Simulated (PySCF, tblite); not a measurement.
# C4H4Se: changes of charge

Wanted: changes of charge for C4H4Se (`c1cc[se]c1`).

Computed with tblite 0.8.0 and PySCF 2.14.0 and routines of our own; the level stands in each step. Atoms count from 0.

### 1 The system as given

9 atoms, charge 0, multiplicity 1; geometry from: start built from the parent or by distance geometry.

### 2 Relaxing the molecule with GFN2-xTB

What the job is given:

```
{"job": {"kind": "relax", "xc": "GFN2-xTB", "basis": "xTB"}, "charge": 0, "multiplicity": 1}
C      0.606600    -0.692400    -0.144700
C     -0.745100    -0.533700    -0.181800
C     -1.272200     0.662700     0.110500
Se     0.258600     1.936400     0.447200
C      1.379900     0.382900     0.159300
H      1.070300    -1.677400    -0.363700
H     -1.415500    -1.403300    -0.403600
H     -2.326000     0.933500     0.130400
H      2.470600     0.403200     0.196000
```

Launch:

```console
OMP_NUM_THREADS=1 python redox_run.py task.json out
```

The driver reads the jobs from task.json and runs them one after another.

Log:

```text
step      E/eV     max force
  0    -373.33170    3.283
  1    -373.54336    1.588
  2    -373.62133    0.980
  3    -373.68676    0.845
  4    -373.70394    0.435
  5    -373.72485    0.378
  6    -373.73791    0.347
  7    -373.74490    0.274
  8    -373.74804    0.117
  9    -373.74918    0.085
 10    -373.74974    0.071
 11    -373.75011    0.049
 12    -373.75024    0.020
 13    -373.75027    0.010
```

Relaxation path:

```
step  energy from step 0 (eV)  largest force (eV/Å)
   0                   0.0000                3.2826
   1                  -0.2117                1.5879
   2                  -0.2896                0.9801
   3                  -0.3551                0.8452
   4                  -0.3722                0.4351
   5                  -0.3931                0.3775
   6                  -0.4062                0.3468
   7                  -0.4132                0.2740
   8                  -0.4163                0.1167
   9                  -0.4175                0.0846
  10                  -0.4180                0.0712
  11                  -0.4184                0.0486
  12                  -0.4185                0.0195
  13                  -0.4186                0.0100
```

Distances of close pairs at the start and the end, largest changes first:

| bond | before (Å) | after (Å) | change (Å) |
| --- | --- | --- | --- |
| C2–Se3 | 2.020 | 1.854 | -0.166 |
| Se3–C4 | 1.937 | 1.854 | -0.084 |
| C0–C1 | 1.361 | 1.416 | +0.055 |
| C1–H6 | 1.120 | 1.077 | -0.043 |
| C0–H5 | 1.110 | 1.077 | -0.033 |
| C1–C2 | 1.340 | 1.357 | +0.017 |
| C4–H8 | 1.092 | 1.075 | -0.016 |
| C2–H7 | 1.088 | 1.075 | -0.013 |

The end geometry stands in the next job.

### 3 Infrared spectrum with GFN2-xTB

What the job is given:

```
{"job": {"kind": "ir", "xc": "GFN2-xTB", "basis": "xTB"}, "charge": 0, "multiplicity": 1}
C      0.633014    -0.740607    -0.157415
C     -0.774061    -0.579552    -0.178635
C     -1.200592     0.676518     0.105220
Se     0.206466     1.836026     0.440351
C      1.324369     0.387756     0.141473
H      1.112183    -1.683317    -0.361461
H     -1.446833    -1.390757    -0.401313
H     -2.219748     1.016264     0.147257
H      2.392324     0.489657     0.214164
```

Log:

```text
mode    cm-1     km/mol
  1     354.5      1.84
  2     441.6      1.18
  3     506.8      0.00
  4     616.7     13.87
  5     722.1     36.32
  6     727.8     22.57
  7     735.8      0.03
  8     798.8      2.23
  9     828.9      4.13
 10     857.6      0.00
 11    1044.0      3.28
 12    1077.5      1.17
 13    1089.4      0.47
 14    1197.4     12.11
 15    1321.9     23.47
 16    1433.1     43.59
 17    1532.8      8.16
 18    3101.8      3.84
 19    3108.0     19.68
 20    3118.1     37.50
 21    3120.9     13.76
ZPE 165.895  H(298)-E 180.109  G(298)-E 92.824 kJ/mol  S 292.76 J/(mol K)
```

The strongest bands and the atoms that carry them (share of the mass-weighted mode):

```csv
cm⁻¹,km/mol,atoms
617,13.9,"C2 25 %, C4 25 %, Se3 15 %, C0 13 %"
722,36.3,"H7 37 %, H8 34 %"
728,22.6,"C2 41 %, C4 41 %"
1322,23.5,"C0 22 %, C1 22 %, C4 13 %, C2 13 %"
1433,43.6,"C0 33 %, C1 33 %, C4 16 %, C2 16 %"
3108,19.7,"H5 30 %, H6 24 %, H8 24 %, H7 14 %"
3118,37.5,"H8 45 %, H7 34 %, H5 11 %"
3121,13.8,"H7 38 %, H6 19 %, H8 18 %, H5 17 %"
```

### 4 Relaxing the molecule at PBE0-D3(BJ)/ma-def2-SVP

Settings changed since step 3:

```diff
@@ -1,2 +1,2 @@
-{"job": {"kind": "ir", "xc": "GFN2-xTB", "basis": "xTB"}, "charge": 0, "multiplicity": 1}
+{"job": {"xc": "PBE0", "basis": "ma-def2-SVP", "d3": "d3bj", "grid": 1, "kind": "geom"}, "charge": 0, "multiplicity": 1}
 C      0.633014    -0.740607    -0.157415
```

Log:

```text
step   0  E = -2555.49890749  max force = 0.010794
step   1  E = -2555.50000597  max force = 0.001680
step   2  E = -2555.50001741  max force = 0.000165
optimisation converged
```

Run time: 12 s. Hardware: 1 thread of Intel Xeon 6975P-C, shared host.

Along the way:

```csv
step,energy from step 0 (eV),largest force component (eV/Å)
0,0.0000,0.5551
1,-0.0299,0.0864
2,-0.0302,0.0085
```

Distances of close pairs at the start and the end, largest changes first:

```csv
bond,before (Å),after (Å),change (Å)
C0–H5,1.077,1.092,+0.015
C1–H6,1.077,1.092,+0.015
C2–H7,1.075,1.090,+0.015
C4–H8,1.075,1.090,+0.015
C0–C1,1.416,1.429,+0.013
C1–C2,1.357,1.367,+0.010
C0–C4,1.357,1.367,+0.010
Se3–C4,1.854,1.855,+0.001
```

The end geometry stands in the next job.

```csv
at the end point,value
point group (found at 0.08 Å tolerance),C2v
"rotational constants (GHz, main isotopes)","7.615, 3.391, 2.346"
dipole moment (D),0.32
```

### 5 Harmonic vibrations (C4H4Se): PBE0-D3(BJ)/ma-def2-SVP

What the job is given:

```
{"job": {"xc": "PBE0", "basis": "ma-def2-SVP", "d3": "d3bj", "grid": 2, "kind": "hessian"}, "charge": 0, "multiplicity": 1}
C      0.638620    -0.745499    -0.160593
C     -0.781152    -0.581926    -0.180670
C     -1.212581     0.682448     0.108826
Se     0.206971     1.826958     0.446810
C      1.337907     0.388642     0.144204
H      1.129870    -1.698110    -0.371236
H     -1.469702    -1.398836    -0.407965
H     -2.242125     1.037467     0.151763
H      2.419615     0.500646     0.216977
```

Log:

```text
coarse grid: 37944 points
cycle   1  E = -2555.4741946254  dE = -1.373e-01  |g| = 3.212e-01  |ddm| = 4.864e+00
cycle   2  E = -2555.4450456823  dE =  2.915e-02  |g| = 4.480e-01  |ddm| = 1.317e+00
cycle   3  E = -2555.4985961060  dE = -5.355e-02  |g| = 6.360e-02  |ddm| = 8.359e-01
cycle   4  E = -2555.4998256798  dE = -1.230e-03  |g| = 2.610e-02  |ddm| = 2.294e-01
cycle   5  E = -2555.4999968306  dE = -1.712e-04  |g| = 8.204e-03  |ddm| = 4.812e-02
cycle   6  E = -2555.5000168172  dE = -1.999e-05  |g| = 1.628e-03  |ddm| = 1.376e-02
cycle   7  E = -2555.5000174025  dE = -5.853e-07  |g| = 2.350e-04  |ddm| = 6.289e-03
final grid: 79400 points
cycle   8  E = -2555.5000230485  dE = -1.012e-08  |g| = 2.230e-04  |ddm| = 4.169e-03
cycle   9  E = -2555.5000230449  dE =  3.603e-09  |g| = 2.384e-04  |ddm| = 8.927e-04
cycle  10  E = -2555.5000230558  dE = -1.093e-08  |g| = 5.560e-05  |ddm| = 4.516e-04
cycle  11  E = -2555.5000230566  dE = -8.213e-10  |g| = 2.800e-06  |ddm| = 9.080e-05
cycle  12  E = -2555.5000230566  dE =  4.547e-13  |g| = 2.191e-06  |ddm| = 1.602e-05
converged SCF energy = -2555.5000230566

mode    cm-1
  1     410.1
  2     472.5
  3     562.3
  4     654.5
  5     694.6
  6     711.8
  7     791.4
  8     836.4
  9     896.5
 10     931.1
 11    1048.0
 12    1087.0
 13    1091.9
 14    1258.2
 15    1382.0
 16    1502.8
 17    1588.0
 18    3218.3
 19    3230.9
 20    3269.3
 21    3271.4
ZPE 172.915  H(298)-E 186.628  G(298)-E 100.107 kJ/mol  S 290.19 J/(mol K)
```

It took 2.3 min on 1 thread of Intel Xeon 6975P-C, shared host; peak memory 1.9 GiB.

Zero-point energy 172.91 kJ/mol (xTB gave 165.90).

### 6 Single point (C₄H₄Se): wB97X-D3(BJ)/ma-def2-TZVP

Geometry: PBE0-D3(BJ)/ma-def2-SVP.

Settings changed since step 5:

```diff
@@ -1,2 +1,2 @@
-{"job": {"xc": "PBE0", "basis": "ma-def2-SVP", "d3": "d3bj", "grid": 2, "kind": "hessian"}, "charge": 0, "multiplicity": 1}
+{"job": {"kind": "sp", "xc": "wB97X", "basis": "ma-def2-TZVP", "d3": "d3bj", "grid": 2}, "charge": 0, "multiplicity": 1}
 C      0.638620    -0.745499    -0.160593
```

Log:

```text
coarse grid: 37944 points
cycle   1  E = -2556.3976468278  dE =  1.182e-01  |g| = 3.507e-01  |ddm| = 2.669e+00
cycle   2  E = -2556.4150280426  dE = -1.738e-02  |g| = 2.351e-01  |ddm| = 4.311e-01
cycle   3  E = -2556.4208922538  dE = -5.864e-03  |g| = 4.466e-02  |ddm| = 1.768e-01
cycle   4  E = -2556.4214323323  dE = -5.401e-04  |g| = 2.034e-02  |ddm| = 9.355e-02
cycle   5  E = -2556.4215597545  dE = -1.274e-04  |g| = 3.924e-03  |ddm| = 3.267e-02
cycle   6  E = -2556.4215676418  dE = -7.887e-06  |g| = 1.383e-03  |ddm| = 1.235e-02
final grid: 79400 points
cycle   7  E = -2556.4215766113  dE = -1.340e-06  |g| = 9.624e-04  |ddm| = 5.185e-03
cycle   8  E = -2556.4215769547  dE = -3.434e-07  |g| = 8.319e-04  |ddm| = 1.857e-03
cycle   9  E = -2556.4215771059  dE = -1.512e-07  |g| = 1.870e-04  |ddm| = 6.822e-04
cycle  10  E = -2556.4215771699  dE = -6.404e-08  |g| = 1.232e-04  |ddm| = 8.579e-04
cycle  11  E = -2556.4215771772  dE = -7.248e-09  |g| = 2.121e-05  |ddm| = 2.591e-04
converged SCF energy = -2556.4215771772
```

Run time: 8.9 s. Hardware: 1 thread of Intel Xeon 6975P-C, shared host; peak memory 0.79 GiB.

### 7 Single point (C4H4Se+ (doublet)): wB97X-D3(BJ)/ma-def2-TZVP

Geometry: PBE0-D3(BJ)/ma-def2-SVP, that of another charge or spin state.

Settings changed since step 6:

```diff
@@ -1,2 +1,2 @@
-{"job": {"kind": "sp", "xc": "wB97X", "basis": "ma-def2-TZVP", "d3": "d3bj", "grid": 2}, "charge": 0, "multiplicity": 1}
+{"job": {"kind": "sp", "xc": "wB97X", "basis": "ma-def2-TZVP", "d3": "d3bj", "grid": 2}, "charge": 1, "multiplicity": 2}
 C      0.638620    -0.745499    -0.160593
```

Log:

```text
final grid: 79400 points
cycle   1  E = -2556.0942865118  dE = -3.588e-10  |g| = 9.226e-06  |ddm| = 2.487e-05
converged SCF energy = -2556.0942865118
```

Wall time 43 s (1 thread of Intel Xeon 6975P-C, shared host); peak memory 0.79 GiB.

### 8 Relaxing the molecule with GFN2-xTB

This step treats C4H4Se+ (doublet), labelled `[CH]1C=C[Se+]=C1` (the label fixes atoms and charge, not where charge and spin sit).

What the job is given:

```
{"job": {"kind": "relax", "xc": "GFN2-xTB", "basis": "xTB"}, "charge": 1, "multiplicity": 2}
C      0.654900    -0.751600    -0.165900
C     -0.791900    -0.573300    -0.203700
C     -1.195100     0.674800     0.112000
Se     0.204500     1.841600     0.426200
C      1.334700     0.384800     0.155500
H      1.118900    -1.699800    -0.380000
H     -1.469300    -1.393000    -0.419000
H     -2.230700     1.046500     0.156800
H      2.428600     0.493800     0.215700
```

Log:

```text
step      E/eV     max force
  0    -360.19936    1.269
  1    -360.23019    0.477
  2    -360.23555    0.169
  3    -360.23787    0.166
  4    -360.23973    0.183
  5    -360.24161    0.146
  6    -360.24297    0.169
  7    -360.24533    0.251
  8    -360.24672    0.274
  9    -360.24933    0.205
 10    -360.25158    0.096
 11    -360.25222    0.057
 12    -360.25241    0.036
 13    -360.25254    0.035
 14    -360.25261    0.023
 15    -360.25264    0.017
 16    -360.25267    0.014
 17    -360.25269    0.011
 18    -360.25270    0.007
```

Along the way:

```csv
step,energy from step 0 (eV),largest force (eV/Å)
0,0.0000,1.2689
1,-0.0308,0.4767
2,-0.0362,0.1687
3,-0.0385,0.1664
4,-0.0404,0.1829
5,-0.0422,0.1458
6,-0.0436,0.1689
7,-0.0460,0.2506
8,-0.0474,0.2741
9,-0.0500,0.2054
10,-0.0522,0.0961
11,-0.0529,0.0572
12,-0.0530,0.0362
13,-0.0532,0.0345
14,-0.0532,0.0229
15,-0.0533,0.0169
16,-0.0533,0.0139
17,-0.0533,0.0106
18,-0.0533,0.0066
```

Close pairs (by a distance rule), those that changed most:

| bond | before (Å) | after (Å) | change (Å) |
| --- | --- | --- | --- |
| Se3–C4 | 1.864 | 1.944 | +0.080 |
| C1–C2 | 1.349 | 1.376 | +0.027 |
| C4–H8 | 1.101 | 1.075 | -0.026 |
| C2–Se3 | 1.849 | 1.824 | -0.025 |
| C2–H7 | 1.101 | 1.078 | -0.024 |
| C0–C4 | 1.363 | 1.339 | -0.023 |
| C0–C1 | 1.458 | 1.436 | -0.022 |
| C1–H6 | 1.085 | 1.080 | -0.005 |

The end geometry stands in the next job.

### 9 Harmonic vibrations with GFN2-xTB

What the job is given:

```
{"job": {"kind": "ir", "xc": "GFN2-xTB", "basis": "xTB"}, "charge": 1, "multiplicity": 2}
C      0.654186    -0.746862    -0.166609
C     -0.770465    -0.566351    -0.184649
C     -1.199597     0.707671     0.108533
Se     0.169374     1.864327     0.448474
C      1.353267     0.355392     0.133469
H      1.109404    -1.701030    -0.378908
H     -1.449322    -1.374376    -0.412486
H     -2.232067     1.014364     0.140670
H      2.419766     0.470642     0.209262
```

Log:

```text
mode    cm-1     km/mol
  1     292.2      1.25
  2     377.0      6.56
  3     415.1      2.79
  4     505.6     13.15
  5     668.6      1.52
  6     695.3     72.41
  7     760.5      6.48
  8     785.0      1.23
  9     834.6      0.23
 10     871.7      7.17
 11     995.8     18.65
 12    1053.1      0.96
 13    1066.0     10.98
 14    1144.5     47.57
 15    1252.9     20.21
 16    1271.0     50.51
 17    1522.7      7.45
 18    3090.8      8.67
 19    3103.0     20.64
 20    3106.5     30.34
 21    3123.4     20.38
ZPE 161.111  H(298)-E 176.193  G(298)-E 83.919 kJ/mol  S 309.49 J/(mol K)
```

Which atoms move in the most intense modes:

```
cm⁻¹  km/mol                               atoms
 695    72.4  H8 51 %, H6 15 %, H5 13 %, C4 12 %
 996    18.6  H8 31 %, C1 19 %, C0 16 %, H7 16 %
1144    47.6  H5 39 %, H7 14 %, C2 14 %, H6 11 %
1253    20.2  C2 24 %, C1 22 %, C0 13 %, H5 12 %
1271    50.5  C1 46 %, H6 20 %, C2 14 %, C0 11 %
3103    20.6                    H5 44 %, H7 42 %
3106    30.3           H7 36 %, H5 30 %, H6 17 %
3123    20.4                    H8 78 %, H5 13 %
```

### 10 Geometry optimisation at PBE0-D3(BJ)/ma-def2-SVP

This step treats C4H4Se+ (doublet), labelled `[CH]1C=C[Se+]=C1` (the label fixes atoms and charge, not where charge and spin sit).

Settings changed since step 9:

```diff
@@ -1,2 +1,2 @@
-{"job": {"kind": "ir", "xc": "GFN2-xTB", "basis": "xTB"}, "charge": 1, "multiplicity": 2}
+{"job": {"xc": "PBE0", "basis": "ma-def2-SVP", "d3": "d3bj", "grid": 1, "kind": "geom"}, "charge": 1, "multiplicity": 2}
 C      0.654186    -0.746862    -0.166609
```

Log:

```text
step   0  E = -2555.17316544  max force = 0.037434
step   1  E = -2555.16742196  max force = 0.041494
step   2  E = -2555.17319170  max force = 0.025072
step   3  E = -2555.17741248  max force = 0.015364
step   4  E = -2555.17988498  max force = 0.008635
step   5  E = -2555.18022411  max force = 0.003458
step   6  E = -2555.18029741  max force = 0.001459
step   7  E = -2555.18030853  max force = 0.001237
step   8  E = -2555.18032102  max force = 0.000459
step   9  E = -2555.18032303  max force = 0.000121
optimisation converged
```

Wall time 70 s (1 thread of Intel Xeon 6975P-C, shared host); peak memory 0.55 GiB.

Step by step: (the energy doesn't fall at every step)

```
step  energy from step 0 (eV)  largest force component (eV/Å)
   0                   0.0000                          1.9249
   1                   0.1563                          2.1337
   2                  -0.0007                          1.2893
   3                  -0.1156                          0.7900
   4                  -0.1828                          0.4440
   5                  -0.1921                          0.1778
   6                  -0.1941                          0.0750
   7                  -0.1944                          0.0636
   8                  -0.1947                          0.0236
   9                  -0.1948                          0.0062
```

Close pairs (by a distance rule), those that changed most:

```csv
bond,before (Å),after (Å),change (Å)
Se3–C4,1.944,1.852,-0.091
C0–C4,1.339,1.421,+0.082
C0–C1,1.436,1.379,-0.058
C1–C2,1.376,1.421,+0.046
C2–Se3,1.824,1.851,+0.027
C4–H8,1.075,1.095,+0.019
C2–H7,1.078,1.095,+0.017
C0–H5,1.078,1.093,+0.014
```

The end geometry stands in the next job.

```
                         at the end point                value
  point group (found at 0.08 Å tolerance)                  C2v
rotational constants (GHz, main isotopes)  7.918, 3.213, 2.286
                                     ⟨S²⟩                0.776
```

### 11 Harmonic vibrations (C4H4Se+ (doublet), [CH]1C=C[Se+]=C1): PBE0-D3(BJ)/ma-def2-SVP

What the job is given:

```
{"job": {"xc": "PBE0", "basis": "ma-def2-SVP", "d3": "d3bj", "grid": 2, "kind": "hessian"}, "charge": 1, "multiplicity": 2}
C      0.559044    -0.827409    -0.006814
C     -0.569355    -0.429529    -0.691547
C     -1.002079     0.883889    -0.362389
Se     0.063371     1.719089     0.900458
C      1.058570     0.156730     0.888112
H      1.041412    -1.800945    -0.123573
H     -1.098294    -1.046303    -1.422227
H     -1.874163     1.388442    -0.790255
H      1.940938     0.042997     1.525836
```

Log:

```text
coarse grid: 37944 points
cycle   1  E = -2555.1547564524  dE =  1.072e-01  |g| = 2.060e-01  |ddm| = 3.358e+00
cycle   2  E = -2555.1509116285  dE =  3.845e-03  |g| = 2.459e-01  |ddm| = 1.316e+00
cycle   3  E = -2555.1792656131  dE = -2.835e-02  |g| = 3.647e-02  |ddm| = 3.986e-01
cycle   4  E = -2555.1799812923  dE = -7.157e-04  |g| = 1.993e-02  |ddm| = 9.649e-02
cycle   5  E = -2555.1802535609  dE = -2.723e-04  |g| = 8.567e-03  |ddm| = 4.616e-02
cycle   6  E = -2555.1803048391  dE = -5.128e-05  |g| = 3.509e-03  |ddm| = 1.828e-02
cycle   7  E = -2555.1803218386  dE = -1.700e-05  |g| = 8.705e-04  |ddm| = 1.142e-02
cycle   8  E = -2555.1803227657  dE = -9.272e-07  |g| = 5.804e-04  |ddm| = 3.678e-03
final grid: 79400 points
cycle   9  E = -2555.1803635906  dE =  5.419e-07  |g| = 1.169e-03  |ddm| = 3.729e-03
cycle  10  E = -2555.1803607116  dE =  2.879e-06  |g| = 2.475e-03  |ddm| = 4.666e-03
cycle  11  E = -2555.1803644230  dE = -3.711e-06  |g| = 5.355e-05  |ddm| = 3.124e-03
cycle  12  E = -2555.1803644257  dE = -2.678e-09  |g| = 2.194e-05  |ddm| = 2.135e-04
cycle  13  E = -2555.1803644273  dE = -1.591e-09  |g| = 9.702e-06  |ddm| = 1.377e-04
cycle  14  E = -2555.1803644275  dE = -2.224e-10  |g| = 4.678e-06  |ddm| = 4.971e-05
cycle  15  E = -2555.1803644276  dE = -8.049e-11  |g| = 4.447e-06  |ddm| = 2.106e-05
converged SCF energy = -2555.1803644276

mode    cm-1
  1     325.2
  2     407.1
  3     454.2
  4     476.5
  5     695.0
  6     793.4
  7     797.5
  8     811.4
  9     865.7
 10     951.2
 11    1015.1
 12    1066.4
 13    1124.0
 14    1228.1
 15    1351.7
 16    1372.0
 17    1554.4
 18    3235.0
 19    3242.3
 20    3245.6
 21    3254.5
ZPE 169.071  H(298)-E 183.638  G(298)-E 93.908 kJ/mol  S 300.96 J/(mol K)
```

It took 4.5 min on 1 thread of Intel Xeon 6975P-C, shared host; peak memory 2.1 GiB.

Zero-point energy 169.07 kJ/mol (xTB gave 161.11).

### 12 Single point (C₄H₄Se): wB97X-D3(BJ)/ma-def2-TZVP

Geometry: PBE0-D3(BJ)/ma-def2-SVP, that of another charge or spin state.

Settings changed since step 11:

```diff
@@ -1,2 +1,2 @@
-{"job": {"xc": "PBE0", "basis": "ma-def2-SVP", "d3": "d3bj", "grid": 2, "kind": "hessian"}, "charge": 1, "multiplicity": 2}
+{"job": {"kind": "sp", "xc": "wB97X", "basis": "ma-def2-TZVP", "d3": "d3bj", "grid": 2}, "charge": 0, "multiplicity": 1}
 C      0.559044    -0.827409    -0.006814
```

Log:

```text
coarse grid: 37944 points
cycle   1  E = -2556.3880554685  dE =  3.333e-02  |g| = 3.550e-01  |ddm| = 2.639e+00
cycle   2  E = -2556.4042417170  dE = -1.619e-02  |g| = 2.524e-01  |ddm| = 4.286e-01
cycle   3  E = -2556.4113791770  dE = -7.137e-03  |g| = 4.480e-02  |ddm| = 1.821e-01
cycle   4  E = -2556.4119408250  dE = -5.616e-04  |g| = 2.176e-02  |ddm| = 9.310e-02
cycle   5  E = -2556.4120825556  dE = -1.417e-04  |g| = 3.702e-03  |ddm| = 3.275e-02
cycle   6  E = -2556.4120898819  dE = -7.326e-06  |g| = 1.317e-03  |ddm| = 1.242e-02
final grid: 79400 points
cycle   7  E = -2556.4121344807  dE = -1.197e-06  |g| = 9.356e-04  |ddm| = 4.892e-03
cycle   8  E = -2556.4121347704  dE = -2.897e-07  |g| = 8.236e-04  |ddm| = 1.711e-03
cycle   9  E = -2556.4121349106  dE = -1.402e-07  |g| = 1.747e-04  |ddm| = 6.427e-04
cycle  10  E = -2556.4121349644  dE = -5.384e-08  |g| = 1.094e-04  |ddm| = 7.307e-04
cycle  11  E = -2556.4121349715  dE = -7.013e-09  |g| = 2.634e-05  |ddm| = 2.412e-04
converged SCF energy = -2556.4121349715
```

Wall time 9.3 s (1 thread of Intel Xeon 6975P-C, shared host); peak memory 0.75 GiB.

### 13 Single point (C4H4Se+ (doublet), [CH]1C=C[Se+]=C1): wB97X-D3(BJ)/ma-def2-TZVP

Geometry: PBE0-D3(BJ)/ma-def2-SVP.

Settings changed since step 12:

```diff
@@ -1,2 +1,2 @@
-{"job": {"kind": "sp", "xc": "wB97X", "basis": "ma-def2-TZVP", "d3": "d3bj", "grid": 2}, "charge": 0, "multiplicity": 1}
+{"job": {"kind": "sp", "xc": "wB97X", "basis": "ma-def2-TZVP", "d3": "d3bj", "grid": 2}, "charge": 1, "multiplicity": 2}
 C      0.559044    -0.827409    -0.006814
```

Log:

```text
final grid: 79400 points
cycle   1  E = -2556.0762127288  dE = -1.933e-02  |g| = 2.185e-01  |ddm| = 3.533e-01
cycle   2  E = -2556.0818246446  dE = -5.612e-03  |g| = 1.936e-01  |ddm| = 2.835e-01
cycle   3  E = -2556.1004378826  dE = -1.861e-02  |g| = 1.940e-02  |ddm| = 1.416e-01
cycle   4  E = -2556.1006138152  dE = -1.759e-04  |g| = 6.898e-03  |ddm| = 1.727e-02
cycle   5  E = -2556.1007331448  dE = -1.193e-04  |g| = 2.533e-03  |ddm| = 1.519e-02
cycle   6  E = -2556.1007550510  dE = -2.191e-05  |g| = 1.107e-03  |ddm| = 7.263e-03
cycle   7  E = -2556.1007570504  dE = -1.999e-06  |g| = 4.988e-04  |ddm| = 2.218e-03
cycle   8  E = -2556.1007575717  dE = -5.213e-07  |g| = 2.006e-04  |ddm| = 1.125e-03
cycle   9  E = -2556.1007577783  dE = -2.066e-07  |g| = 1.239e-04  |ddm| = 8.125e-04
cycle  10  E = -2556.1007578227  dE = -4.435e-08  |g| = 8.520e-05  |ddm| = 3.069e-04
cycle  11  E = -2556.1007578491  dE = -2.644e-08  |g| = 3.277e-05  |ddm| = 3.123e-04
cycle  12  E = -2556.1007578545  dE = -5.424e-09  |g| = 1.754e-05  |ddm| = 1.332e-04
converged SCF energy = -2556.1007578545
```

Wall time 17 s (1 thread of Intel Xeon 6975P-C, shared host); peak memory 0.78 GiB.

[end of part 1 of 2]
